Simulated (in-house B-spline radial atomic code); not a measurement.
**Mt⁶⁷⁺: excited configurations in jj coupling**

How much energy does it take to promote electrons of Mt⁶⁷⁺ to other shells? Each configuration is solved by itself and compared with the reference.

Program: in-house B-spline radial atomic code version 1. Level of theory: Dirac-Hartree-Fock, average of configuration, Fermi nucleus, basis-set limit. These are calculated values, not measurements, unless marked.

### Step 1. Starting point

| Quantity | Value |
| --- | --- |
| element | meitnerium (Z = 109) |
| charge | +67 |
| electrons | 42 |
| configuration | 1s2 2s2 2p6 3s2 3p6 3d10 4s2 4p6 4d-4 4d+2 |
| Hamiltonian | Dirac-Coulomb |
| nucleus | Fermi, rms radius 6.020 fm |

In configurations, a minus sign after the shell means j = l − 1/2 and a plus sign j = l + 1/2; the count of electrons follows.

Settings of the run:

```ini
Z = 109
electrons = 42.0
configuration = 1s2 2s2 2p6 3s2 3p6 3d10 4s2 4p6 4d-4 4d+2
hamiltonian = dirac
method = hf
spin_polarised = False
nucleus = fermi
rms_radius = 6.019619753085271
mass_number = 277
atomic_mass = 277.153525
speed_of_light = 137.035999084
```

From the earlier run of the reference: total energy -40109.852340 hartree. Levels, eight at most:

```
orbital  occupation  energy (eV)  <r> (bohr)
  3p3/2           4     -10856.6      0.1245
  3d3/2           4     -10144.8      0.1062
  3d5/2           6     -9727.06      0.1124
  4s1/2           2     -6303.21      0.2262
  4p1/2           2     -6085.93      0.2209
  4p3/2           4     -5296.32      0.2529
  4d3/2           4     -4976.91      0.2402
  4d5/2           2     -4835.16      0.2484
```

### Step 2. Configuration 1s2 2s2 2p6 3s2 3p6 3d-4 3d+5 4s2 4p6 4d-4 4d+2 5p+1

Changes to the settings of step 1:

```diff
@@ -2,3 +2,3 @@
 electrons = 42.0
-configuration = 1s2 2s2 2p6 3s2 3p6 3d10 4s2 4p6 4d-4 4d+2
+configuration = 1s2 2s2 2p6 3s2 3p6 3d-4 3d+5 4s2 4p6 4d-4 4d+2 5p+1
 hamiltonian = dirac
```

From the run's result record (rounded, not every field):

```text
{
  "status": "converged",
  "scf [iteration, energy, orbital gradient]": [
    [1, -39677.0644231, 17.3],
    [2, -39865.5352356, 1.54],
    [3, -39867.926578, 0.668],
    [4, -39868.3853471, 0.292],
    [5, -39868.4923634, 0.0356],
    [6, -39868.4940708, 0.000211],
    [7, -39868.4940708, 5.99e-06],
    [8, -39868.4940708, 4.39e-08]
  ],
  "energy [hartree]": {"total": -39868.4940708, "kinetic": 56667.662074, "nuclear": -102861.164605, "coulomb": 6781.11387571, "exact_exchange": -456.105415286},
  "breit [hartree]": {"gaunt": 76.21017, "retardation": -7.569845, "frequency_dependence": -2.269126},
  "qed [hartree]": {"self_energy": 74.88116, "uehling": -25.32011, "wichmann_kroll": 1.574479},
  "recoil [hartree]": 0.04218931,
  "total_with_corrections [hartree]": -39750.9451576,
  "orbitals [hartree, bohr; first row names the columns]": [
    ["name", "occ", "eps", "<r>"],
    ["1s1/2", 2.0, -6727.3024, 0.010342],
    ["2s1/2", 2.0, -1481.2945, 0.042407],
    ["2p1/2", 2.0, -1443.1162, 0.033235],
    ["2p3/2", 4.0, -1100.4673, 0.045991],
    ["3s1/2", 2.0, -505.77446, 0.11068],
    ["3p1/2", 2.0, -488.52896, 0.10259],
    ["3p3/2", 4.0, -402.74119, 0.12406],
    ["3d3/2", 4.0, -377.43679, 0.10578],
    ["3d5/2", 5.0, -361.87163, 0.11183],
    ["4s1/2", 2.0, -233.76535, 0.22504],
    ["4p1/2", 2.0, -225.85956, 0.21958],
    ["4p3/2", 4.0, -196.46197, 0.25137],
    ["4d3/2", 4.0, -184.89707, 0.23839],
    ["4d5/2", 2.0, -179.5289, 0.2467],
    ["5p3/2", 1.0, -115.76951, 0.4294]
  ],
  "sum_r [bohr^k]": {"-1": 944.3515, "1": 6.032092, "2": 1.387089},
  "energy_minus_base [hartree]": 241.358269,
  "energy_minus_base_with_corrections [hartree]": 241.019196
}
```

Wall time 0.46 s (1 thread, shared host).

energy_minus_base is the energy less that of the reference run.

### Step 3. 1s2 2s2 2p6 3s2 3p6 3d10 4s2 4p-2 4p+3 4d-1 4d+5 6s1

Changes to the settings of step 2:

```diff
@@ -2,3 +2,3 @@
 electrons = 42.0
-configuration = 1s2 2s2 2p6 3s2 3p6 3d-4 3d+5 4s2 4p6 4d-4 4d+2 5p+1
+configuration = 1s2 2s2 2p6 3s2 3p6 3d10 4s2 4p-2 4p+3 4d-1 4d+5 6s1
 hamiltonian = dirac
```

From the record:

```text
{
  "status": "converged",
  "scf [iteration, energy, orbital gradient]": [
    [1, -39790.4887405, 18.7],
    [2, -39981.8307613, 1.95],
    [3, -39984.4555634, 0.843],
    [4, -39984.9546257, 0.365],
    [5, -39985.0692072, 0.0482],
    [6, -39985.0712148, 0.000335],
    [7, -39985.0712149, 4.76e-06],
    [8, -39985.0712149, 6.57e-08]
  ],
  "energy [hartree]": {"total": -39985.0712149, "kinetic": 56745.5778917, "nuclear": -103117.3508, "coulomb": 6847.43675593, "exact_exchange": -460.735062885},
  "breit [hartree]": {"gaunt": 76.16122, "retardation": -7.571626, "frequency_dependence": -2.230164},
  "qed [hartree]": {"self_energy": 74.90956, "uehling": -25.3451, "wichmann_kroll": 1.5757},
  "recoil [hartree]": 0.04210926,
  "total_with_corrections [hartree]": -39867.5295162,
  "orbitals [hartree, bohr; first row names the columns]": [
    ["name", "occ", "eps", "<r>"],
    ["1s1/2", 2.0, -6724.9883, 0.010342],
    ["2s1/2", 2.0, -1478.5278, 0.042409],
    ["2p1/2", 2.0, -1440.1375, 0.033224],
    ["2p3/2", 4.0, -1097.9363, 0.046013],
    ["3s1/2", 2.0, -504.03282, 0.11088],
    ["3p1/2", 2.0, -486.41468, 0.1028],
    ["3p3/2", 4.0, -401.38738, 0.12452],
    ["3d3/2", 4.0, -374.9936, 0.1063],
    ["3d5/2", 6.0, -360.17567, 0.11221],
    ["4s1/2", 2.0, -233.18879, 0.22559],
    ["4p1/2", 2.0, -224.53952, 0.22021],
    ["4p3/2", 3.0, -196.66928, 0.25183],
    ["4d3/2", 1.0, -184.47665, 0.23919],
    ["4d5/2", 5.0, -179.26606, 0.24739],
    ["6s1/2", 1.0, -85.572771, 0.59762]
  ],
  "sum_r [bohr^k]": {"-1": 946.7026, "1": 6.100824, "2": 1.541504},
  "energy_minus_base [hartree]": 124.781125,
  "energy_minus_base_with_corrections [hartree]": 124.434837
}
```

Wall time 0.48 s (1 thread, shared host).

### Step 4. Configuration 1s2 2s2 2p6 3s2 3p6 3d-3 3d+6 4s2 4p6 4d-1 4d+5 7g+1

Changes to the settings of step 3:

```diff
@@ -2,3 +2,3 @@
 electrons = 42.0
-configuration = 1s2 2s2 2p6 3s2 3p6 3d10 4s2 4p-2 4p+3 4d-1 4d+5 6s1
+configuration = 1s2 2s2 2p6 3s2 3p6 3d-3 3d+6 4s2 4p6 4d-1 4d+5 7g+1
 hamiltonian = dirac
```

From the record:

```text
{
  "status": "converged",
  "scf [iteration, energy, orbital gradient]": [
    [1, -39575.0055643, 19.0],
    [2, -39767.8624864, 1.84],
    [3, -39770.139975, 0.806],
    [4, -39770.5812711, 0.353],
    [5, -39770.6855986, 0.0433],
    [6, -39770.6871513, 0.000273],
    [7, -39770.6871514, 5.43e-06],
    [8, -39770.6871514, 7.48e-08]
  ],
  "energy [hartree]": {"total": -39770.6871514, "kinetic": 56499.4169728, "nuclear": -102518.698085, "coulomb": 6702.09024643, "exact_exchange": -453.496286058},
  "breit [hartree]": {"gaunt": 75.63635, "retardation": -7.538295, "frequency_dependence": -2.275556},
  "qed [hartree]": {"self_energy": 74.92602, "uehling": -25.32464, "wichmann_kroll": 1.5747},
  "recoil [hartree]": 0.04216295,
  "total_with_corrections [hartree]": -39653.6464111,
  "orbitals [hartree, bohr; first row names the columns]": [
    ["name", "occ", "eps", "<r>"],
    ["1s1/2", 2.0, -6730.4382, 0.010342],
    ["2s1/2", 2.0, -1483.9545, 0.042396],
    ["2p1/2", 2.0, -1445.4366, 0.033209],
    ["2p3/2", 4.0, -1103.4368, 0.045985],
    ["3s1/2", 2.0, -507.6191, 0.11061],
    ["3p1/2", 2.0, -489.74355, 0.10254],
    ["3p3/2", 4.0, -404.76895, 0.12398],
    ["3d3/2", 3.0, -378.856, 0.1058],
    ["3d5/2", 6.0, -363.99806, 0.1117],
    ["4s1/2", 2.0, -235.07379, 0.22482],
    ["4p1/2", 2.0, -226.26364, 0.2193],
    ["4p3/2", 4.0, -198.11522, 0.25085],
    ["4d3/2", 1.0, -185.96885, 0.23806],
    ["4d5/2", 5.0, -180.95464, 0.24601],
    ["7g9/2", 1.0, -48.451945, 0.90243]
  ],
  "sum_r [bohr^k]": {"-1": 941.2097, "1": 6.527855, "2": 2.113931},
  "energy_minus_base [hartree]": 339.165189,
  "energy_minus_base_with_corrections [hartree]": 338.317942
}
```

Run time: 0.56 s. Hardware: 1 thread, shared host.

### Step 5. Run with 1s2 2s2 2p6 3s2 3p6 3d10 4s2 4p-1 4p+4 4d-1 4d+5 5s1

Changes to the settings of step 4:

```diff
@@ -2,3 +2,3 @@
 electrons = 42.0
-configuration = 1s2 2s2 2p6 3s2 3p6 3d-3 3d+6 4s2 4p6 4d-1 4d+5 7g+1
+configuration = 1s2 2s2 2p6 3s2 3p6 3d10 4s2 4p-1 4p+4 4d-1 4d+5 5s1
 hamiltonian = dirac
```

From the record:

```text
{
  "status": "converged",
  "scf [iteration, energy, orbital gradient]": [
    [1, -39808.6031805, 18.7],
    [2, -40000.2110421, 1.95],
    [3, -40002.8660409, 0.843],
    [4, -40003.3696733, 0.365],
    [5, -40003.4850194, 0.0481],
    [6, -40003.4870598, 0.000306],
    [7, -40003.4870598, 3.85e-06],
    [8, -40003.4870598, 5.56e-08]
  ],
  "energy [hartree]": {"total": -40003.4870599, "kinetic": 56691.9649882, "nuclear": -103100.041633, "coulomb": 6865.70058843, "exact_exchange": -461.111003214},
  "breit [hartree]": {"gaunt": 76.00283, "retardation": -7.584713, "frequency_dependence": -2.286615},
  "qed [hartree]": {"self_energy": 74.94955, "uehling": -25.33194, "wichmann_kroll": 1.574259},
  "recoil [hartree]": 0.04245834,
  "total_with_corrections [hartree]": -39886.1212338,
  "orbitals [hartree, bohr; first row names the columns]": [
    ["name", "occ", "eps", "<r>"],
    ["1s1/2", 2.0, -6724.941, 0.010342],
    ["2s1/2", 2.0, -1478.1532, 0.042405],
    ["2p1/2", 2.0, -1439.5775, 0.033229],
    ["2p3/2", 4.0, -1097.5718, 0.046008],
    ["3s1/2", 2.0, -503.63265, 0.11085],
    ["3p1/2", 2.0, -485.77723, 0.1029],
    ["3p3/2", 4.0, -401.01104, 0.12437],
    ["3d3/2", 4.0, -374.4902, 0.10628],
    ["3d5/2", 6.0, -359.74083, 0.1122],
    ["4s1/2", 2.0, -232.68807, 0.2257],
    ["4p1/2", 1.0, -224.22584, 0.2201],
    ["4p3/2", 4.0, -196.11156, 0.2521],
    ["4d3/2", 1.0, -183.68271, 0.23939],
    ["4d5/2", 5.0, -178.9071, 0.24745],
    ["5s1/2", 1.0, -131.73055, 0.38906]
  ],
  "sum_r [bohr^k]": {"-1": 946.5438, "1": 5.924903, "2": 1.329615},
  "energy_minus_base [hartree]": 106.36528,
  "energy_minus_base_with_corrections [hartree]": 105.84312
}
```

Run time: 0.48 s. Hardware: 1 thread, shared host.

### Step 6. Run with 1s2 2s2 2p6 3s2 3p6 3d10 4s2 4p6 4d-4 4d+1 5d+1

Changes to the settings of step 5:

```diff
@@ -2,3 +2,3 @@
 electrons = 42.0
-configuration = 1s2 2s2 2p6 3s2 3p6 3d10 4s2 4p-1 4p+4 4d-1 4d+5 5s1
+configuration = 1s2 2s2 2p6 3s2 3p6 3d10 4s2 4p6 4d-4 4d+1 5d+1
 hamiltonian = dirac
```

From the record:

```text
{
  "status": "converged",
  "scf [iteration, energy, orbital gradient]": [
    [1, -39846.7273373, 18.7],
    [2, -40018.7755096, 15.1],
    [3, -40037.9687355, 1.77],
    [4, -40039.1043903, 1.06],
    [5, -40039.6343462, 0.685],
    [6, -40039.6851971, 0.249],
    [7, -40039.6901086, 0.0662],
    [8, -40039.691699, 0.0357],
    [9, -40039.6919768, 0.000691],
    [10, -40039.6919779, 0.000236],
    [11, -40039.691978, 4.37e-05],
    [12, -40039.691978, 8.26e-06],
    [13, -40039.691978, 2.35e-06],
    [14, -40039.691978, 5.47e-08]
  ],
  "energy [hartree]": {"total": -40039.691978, "kinetic": 56820.4661377, "nuclear": -103286.13549, "coulomb": 6891.96730551, "exact_exchange": -465.989931087},
  "breit [hartree]": {"gaunt": 76.52708, "retardation": -7.602496, "frequency_dependence": -2.256904},
  "qed [hartree]": {"self_energy": 74.84242, "uehling": -25.31019, "wichmann_kroll": 1.573822},
  "recoil [hartree]": 0.04214407,
  "total_with_corrections [hartree]": -39921.8761038,
  "orbitals [hartree, bohr; first row names the columns]": [
    ["name", "occ", "eps", "<r>"],
    ["1s1/2", 2.0, -6723.2537, 0.010342],
    ["2s1/2", 2.0, -1477.1732, 0.042415],
    ["2p1/2", 2.0, -1438.9205, 0.033237],
    ["2p3/2", 4.0, -1096.4731, 0.046016],
    ["3s1/2", 2.0, -503.0755, 0.11091],
    ["3p1/2", 2.0, -485.52294, 0.10283],
    ["3p3/2", 4.0, -400.46213, 0.12439],
    ["3d3/2", 4.0, -374.39672, 0.10617],
    ["3d5/2", 6.0, -358.96901, 0.1123],
    ["4s1/2", 2.0, -232.64948, 0.22583],
    ["4p1/2", 2.0, -224.75589, 0.22045],
    ["4p3/2", 4.0, -195.44636, 0.2524],
    ["4d3/2", 4.0, -183.934, 0.23958],
    ["4d5/2", 1.0, -166.51532, 0.22445],
    ["5d5/2", 1.0, -119.83348, 0.45682]
  ],
  "sum_r [bohr^k]": {"-1": 948.2501, "1": 5.921321, "2": 1.346545},
  "energy_minus_base [hartree]": 70.1603619,
  "energy_minus_base_with_corrections [hartree]": 70.0882497
}
```

It took 0.68 s on 1 thread, shared host.

### Step 7. 1s2 2s2 2p6 3s2 3p6 3d10 4s2 4p6 4d+6

Changes to the settings of step 6:

```diff
@@ -2,3 +2,3 @@
 electrons = 42.0
-configuration = 1s2 2s2 2p6 3s2 3p6 3d10 4s2 4p6 4d-4 4d+1 5d+1
+configuration = 1s2 2s2 2p6 3s2 3p6 3d10 4s2 4p6 4d+6
 hamiltonian = dirac
```

From the record:

```text
{
  "status": "converged",
  "scf [iteration, energy, orbital gradient]": [
    [1, -39896.6110779, 17.1],
    [2, -40086.8900585, 1.59],
    [3, -40089.1542878, 0.692],
    [4, -40089.5919339, 0.303],
    [5, -40089.6953397, 0.037],
    [6, -40089.6968734, 0.000241],
    [7, -40089.6968735, 6.77e-06],
    [8, -40089.6968735, 5.86e-08]
  ],
  "energy [hartree]": {"total": -40089.6968735, "kinetic": 56825.7468144, "nuclear": -103380.881814, "coulomb": 6937.12427983, "exact_exchange": -471.686153507},
  "breit [hartree]": {"gaunt": 76.35917, "retardation": -7.619438, "frequency_dependence": -2.274014},
  "qed [hartree]": {"self_energy": 74.88276, "uehling": -25.30933, "wichmann_kroll": 1.573758},
  "recoil [hartree]": 0.04213035,
  "total_with_corrections [hartree]": -39972.0418392,
  "orbitals [hartree, bohr; first row names the columns]": [
    ["name", "occ", "eps", "<r>"],
    ["1s1/2", 2.0, -6722.3698, 0.010342],
    ["2s1/2", 2.0, -1476.1229, 0.042413],
    ["2p1/2", 2.0, -1437.5751, 0.033226],
    ["2p3/2", 4.0, -1095.6656, 0.046017],
    ["3s1/2", 2.0, -501.98727, 0.11092],
    ["3p1/2", 2.0, -484.27439, 0.10285],
    ["3p3/2", 4.0, -399.47, 0.12448],
    ["3d3/2", 4.0, -372.78396, 0.10639],
    ["3d5/2", 6.0, -358.20871, 0.11216],
    ["4s1/2", 2.0, -231.87757, 0.22612],
    ["4p1/2", 2.0, -222.71476, 0.22069],
    ["4p3/2", 4.0, -195.3807, 0.25255],
    ["4d5/2", 6.0, -177.99362, 0.2483]
  ],
  "sum_r [bohr^k]": {"-1": 949.1193, "1": 5.773615, "2": 1.224366},
  "energy_minus_base [hartree]": 20.1554664,
  "energy_minus_base_with_corrections [hartree]": 19.9225143
}
```

Wall time 0.37 s (1 thread, shared host).

### Step 8. 1s2 2s2 2p6 3s2 3p6 3d10 4s2 4p6 4d-3 4d+3

Changes to the settings of step 7:

```diff
@@ -2,3 +2,3 @@
 electrons = 42.0
-configuration = 1s2 2s2 2p6 3s2 3p6 3d10 4s2 4p6 4d+6
+configuration = 1s2 2s2 2p6 3s2 3p6 3d10 4s2 4p6 4d-3 4d+3
 hamiltonian = dirac
```

From the record:

```text
{
  "status": "converged",
  "scf [iteration, energy, orbital gradient]": [
    [1, -39913.073927, 18.4],
    [2, -40101.5185979, 1.95],
    [3, -40104.1169547, 0.843],
    [4, -40104.6108488, 0.365],
    [5, -40104.7243276, 0.0486],
    [6, -40104.7263015, 0.000295],
    [7, -40104.7263016, 5.96e-06],
    [8, -40104.7263016, 7.35e-08]
  ],
  "energy [hartree]": {"total": -40104.7263016, "kinetic": 56872.7192637, "nuclear": -103457.137247, "coulomb": 6946.4712018, "exact_exchange": -466.779519711},
  "breit [hartree]": {"gaunt": 76.53974, "retardation": -7.61968, "frequency_dependence": -2.261881},
  "qed [hartree]": {"self_energy": 74.84951, "uehling": -25.30777, "wichmann_kroll": 1.57367},
  "recoil [hartree]": 0.0421481,
  "total_with_corrections [hartree]": -39986.910565,
  "orbitals [hartree, bohr; first row names the columns]": [
    ["name", "occ", "eps", "<r>"],
    ["1s1/2", 2.0, -6721.6583, 0.010342],
    ["2s1/2", 2.0, -1475.557, 0.042416],
    ["2p1/2", 2.0, -1437.2063, 0.033236],
    ["2p3/2", 4.0, -1094.9407, 0.046019],
    ["3s1/2", 2.0, -501.64438, 0.11094],
    ["3p1/2", 2.0, -484.02435, 0.10287],
    ["3p3/2", 4.0, -399.0981, 0.12448],
    ["3d3/2", 4.0, -372.80642, 0.10637],
    ["3d5/2", 6.0, -357.64971, 0.11235],
    ["4s1/2", 2.0, -231.69878, 0.2262],
    ["4p1/2", 2.0, -223.41948, 0.22082],
    ["4p3/2", 4.0, -194.82272, 0.25282],
    ["4d3/2", 3.0, -182.91696, 0.24007],
    ["4d5/2", 3.0, -177.7655, 0.24837]
  ],
  "sum_r [bohr^k]": {"-1": 949.8188, "1": 5.751805, "2": 1.212544},
  "energy_minus_base [hartree]": 5.12603827,
  "energy_minus_base_with_corrections [hartree]": 5.05378856
}
```

It took 0.41 s on 1 thread, shared host.

### Step 9. 1s2 2s2 2p6 3s2 3p6 3d10 4s2 4p6 4d-2 4d+4

Changes to the settings of step 8:

```diff
@@ -2,3 +2,3 @@
 electrons = 42.0
-configuration = 1s2 2s2 2p6 3s2 3p6 3d10 4s2 4p6 4d-3 4d+3
+configuration = 1s2 2s2 2p6 3s2 3p6 3d10 4s2 4p6 4d-2 4d+4
 hamiltonian = dirac
```

From the record:

```text
{
  "status": "converged",
  "scf [iteration, energy, orbital gradient]": [
    [1, -39907.5376595, 18.2],
    [2, -40096.4294487, 1.92],
    [3, -40099.0453705, 0.831],
    [4, -40099.5423059, 0.36],
    [5, -40099.6563554, 0.0472],
    [6, -40099.6583523, 0.000276],
    [7, -40099.6583523, 5.95e-06],
    [8, -40099.6583523, 6.89e-08]
  ],
  "energy [hartree]": {"total": -40099.6583523, "kinetic": 56857.0124675, "nuclear": -103431.651162, "coulomb": 6941.36232485, "exact_exchange": -466.381982347},
  "breit [hartree]": {"gaunt": 76.47021, "retardation": -7.619598, "frequency_dependence": -2.265934},
  "qed [hartree]": {"self_energy": 74.86058, "uehling": -25.30829, "wichmann_kroll": 1.5737},
  "recoil [hartree]": 0.04214215,
  "total_with_corrections [hartree]": -39981.9055417,
  "orbitals [hartree, bohr; first row names the columns]": [
    ["name", "occ", "eps", "<r>"],
    ["1s1/2", 2.0, -6721.8961, 0.010342],
    ["2s1/2", 2.0, -1475.7463, 0.042415],
    ["2p1/2", 2.0, -1437.33, 0.033233],
    ["2p3/2", 4.0, -1095.183, 0.046018],
    ["3s1/2", 2.0, -501.75919, 0.11093],
    ["3p1/2", 2.0, -484.10824, 0.10286],
    ["3p3/2", 4.0, -399.22253, 0.12448],
    ["3d3/2", 4.0, -372.79946, 0.10638],
    ["3d5/2", 6.0, -357.83629, 0.11232],
    ["4s1/2", 2.0, -231.75864, 0.22617],
    ["4p1/2", 2.0, -223.18496, 0.22078],
    ["4p3/2", 4.0, -195.00892, 0.25273],
    ["4d3/2", 2.0, -182.93517, 0.24003],
    ["4d5/2", 4.0, -177.84194, 0.24831]
  ],
  "sum_r [bohr^k]": {"-1": 949.585, "1": 5.759113, "2": 1.216508},
  "energy_minus_base [hartree]": 10.1939875,
  "energy_minus_base_with_corrections [hartree]": 10.0588118
}
```

It took 0.41 s on 1 thread, shared host.

### Step 10. The excitation energies

| net move | configuration | energy above the reference (eV) | with Breit, QED, recoil (eV) | largest <r> (bohr) |
| --- | --- | --- | --- | --- |
| 4d3/2 → 4d5/2 | 1s2 2s2 2p6 3s2 3p6 3d10 4s2 4p6 4d-3 4d+3 | 139.49 | 137.52 | 0.253 |
| 2×4d3/2 → 2×4d5/2 | 1s2 2s2 2p6 3s2 3p6 3d10 4s2 4p6 4d-2 4d+4 | 277.39 | 273.71 | 0.253 |
| 4×4d3/2 → 4×4d5/2 | 1s2 2s2 2p6 3s2 3p6 3d10 4s2 4p6 4d+6 | 548.46 | 542.12 | 0.253 |
| 4d5/2 → 5d5/2 | 1s2 2s2 2p6 3s2 3p6 3d10 4s2 4p6 4d-4 4d+1 5d+1 | 1909.16 | 1907.20 | 0.457 |
| 3×4d3/2, 4p1/2 → 3×4d5/2, 5s | 1s2 2s2 2p6 3s2 3p6 3d10 4s2 4p-1 4p+4 4d-1 4d+5 5s1 | 2894.35 | 2880.14 | 0.389 |
| 3×4d3/2, 4p3/2 → 3×4d5/2, 6s | 1s2 2s2 2p6 3s2 3p6 3d10 4s2 4p-2 4p+3 4d-1 4d+5 6s1 | 3395.47 | 3386.04 | 0.598 |
| 3d5/2 → 5p3/2 | 1s2 2s2 2p6 3s2 3p6 3d-4 3d+5 4s2 4p6 4d-4 4d+2 5p+1 | 6567.69 | 6558.47 | 0.429 |
| 3d3/2, 3×4d3/2 → 3×4d5/2, 7g9/2 | 1s2 2s2 2p6 3s2 3p6 3d-3 3d+6 4s2 4p6 4d-1 4d+5 7g+1 | 9229.15 | 9206.10 | 0.902 |

At the bottom stands 4d3/2 → 4d5/2 (139.49 eV), at the top 3d3/2, 3×4d3/2 → 3×4d5/2, 7g9/2 (9229.15 eV). 2 of them lie more than 2 % above the ionisation threshold that Koopmans' theorem gives (4835.16 eV), where such states can decay by emitting an electron. Two partly filled shells share a symmetry and can mix in the average, which may lower the energy, for: 4d5/2 → 5d5/2; 3d5/2 → 5p3/2; 3d3/2, 3×4d3/2 → 3×4d5/2, 7g9/2. These are averages over configurations, without correlation, not spectroscopic levels.
